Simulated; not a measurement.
# CH7ClGeSi: energies of removing a hydrogen from a Python script

A script is to give energies of removing a hydrogen; the system is CH7ClGeSi.

Computed with an electronic-structure code, driven from Python. Level of theory: B3LYP/6-31G*.

**1. Starting point**

Bond lengths: C1–Si2 1.807 Å, Si2–Ge3 2.301 Å, Ge3–Cl4 2.103 Å, C1–H5 1.105 Å, C1–H6 1.159 Å, C1–H7 1.119 Å, Si2–H8 1.425 Å, Si2–H9 1.514 Å, Ge3–H10 1.571 Å, Ge3–H11 1.572 Å. Angles (14 of 18 angles, heavy atoms first): C1–Si2–Ge3 108.0°, Si2–Ge3–Cl4 112.2°, C1–Si2–H8 110.9°, C1–Si2–H9 108.8°, Ge3–Si2–H8 108.8°, Ge3–Si2–H9 111.0°, Si2–C1–H5 113.9°, Si2–C1–H6 111.7°, Si2–C1–H7 111.7°, Si2–Ge3–H10 108.6°, Si2–Ge3–H11 108.5°, Cl4–Ge3–H10 109.2°, Cl4–Ge3–H11 110.6°, H8–Si2–H9 109.3°.

No structure file is read: the coordinates are typed or built in the script.

**2. Script**

bde_ch7clgesi.py reads:

```python
"""Cost of removing each kind of hydrogen from CH7ClGeSi, fragments frozen."""

import dft as az

BASIS = "6-31G*"
FUNCTIONAL = "b3lyp"


def total_energy(molecule, charge=0, unpaired=0):
    calc = (
        molecule.calculation()
        .basis(gaussian=BASIS)
        .functional(FUNCTIONAL)
        .accuracy("medium")  # preset for grids and thresholds
    )
    if charge:
        calc = calc.charge(charge)
    if unpaired:
        calc = calc.spin("collinear", total=unpaired)
    return calc.run(threads=1).report["free_energy_ev"]

def without(molecule, index):
    rest = az.Crystal.molecule()
    for i, site in enumerate(molecule.cartesian_sites):
        if i != index:
            rest = rest.atom(site.symbol, site.position_ang)
    return rest

geometry_ang = [
    ("C", (-0.878, 1.3664, 0.1412)),
    ("Si", (-0.278, -0.1823, 0.854)),
    ("Ge", (1.113, -1.1821, -0.6826)),
    ("Cl", (0.1413, -1.5495, -2.5114)),
    ("H", (-0.076, 2.0833, -0.1108)),
    ("H", (-1.6092, 1.9125, 0.8553)),
    ("H", (-1.4519, 1.1925, -0.8031)),
    ("H", (-1.3596, -1.0648, 1.1382)),
    ("H", (0.4646, 0.1275, 2.137)),
    ("H", (2.3434, -0.2381, -0.9314)),
    ("H", (1.6559, -2.5224, -0.0657)),
]
molecule = az.Crystal.molecule()
for symbol, xyz in geometry_ang:
    molecule = molecule.atom(symbol, xyz)

whole = total_energy(molecule, 0)
hydrogen = total_energy(az.Crystal.molecule().atom("H", (0, 0, 0)), 0, 1)
print(f"E(molecule) = {whole:.5f} eV, E(H) = {hydrogen:.5f} eV")
for index in [6, 8, 10]:
    radical = total_energy(without(molecule, index), 0, 1)
    print(f"H{index}: homolysis {23.060548 * (radical + hydrogen - whole):.1f} kcal/mol")
```

**3. Launch**

The run is started by

```console
python bde_ch7clgesi.py
```

What it wrote:

```text
E(molecule) = -78064.42639 eV, E(H) = -13.61312 eV
H6: homolysis 113.4 kcal/mol
H8: homolysis 92.1 kcal/mol
H10: homolysis 82.0 kcal/mol
```

Wall time 34 s (1 thread of Arm Neoverse V1, shared host); peak memory 0.38 GiB.

**4. What the script built**

Run 5 starts from these 10 atoms:

```xyz
10

C    -0.878    1.366    0.141
Si   -0.278   -0.182    0.854
Ge    1.113   -1.182   -0.683
Cl    0.141   -1.550   -2.511
H    -0.076    2.083   -0.111
H    -1.609    1.913    0.855
H    -1.452    1.192   -0.803
H    -1.360   -1.065    1.138
H     0.465    0.128    2.137
H     2.343   -0.238   -0.931
```

Lines on the test bed's own set-up are left out of the output.

**5. The runs side by side**

One row for each of the 5 runs:

| run | system | unpaired or total moment | energy (eV) | <S²> | SCF cycles | CPU time (s) |
| --- | --- | --- | --- | --- | --- | --- |
| 1 | CH7ClGeSi | not set | -78064.4264 | 0.00 | 16 | 5.5 |
| 2 | H | 1 | -13.6131 | 0.75 | 8 | 0.05 |
| 3 | CH6ClGeSi | 1 | -78045.8967 | 0.75 | 18 | 9.3 |
| 4 | CH6ClGeSi | 1 | -78046.8212 | 0.75 | 18 | 9.3 |
| 5 | CH6ClGeSi | 1 | -78047.2563 | 0.75 | 18 | 9.2 |

Totals carry meaning only in balanced differences at one level of theory.

**6. Results**

```
                                              quantity                                value
weakest bond to hydrogen among those tried (homolysis)  H10 (counted from 0), 82.0 kcal/mol
                                         runs compared                                    5
```

What this shows: The fragments aren't relaxed and zero-point energy is left out, so these aren't bond dissociation enthalpies. All 5 runs converged (8 to 18 cycles). Notes:
- The geometry is a force-field or estimated start, not a minimum of this method, and the basis set is short of its limit. All parts are taken at fixed geometry, without zero-point energy.
- b3lyp holds the VWN-RPA fit, as in Gaussian; the form of ORCA and Turbomole is b3lyp5.
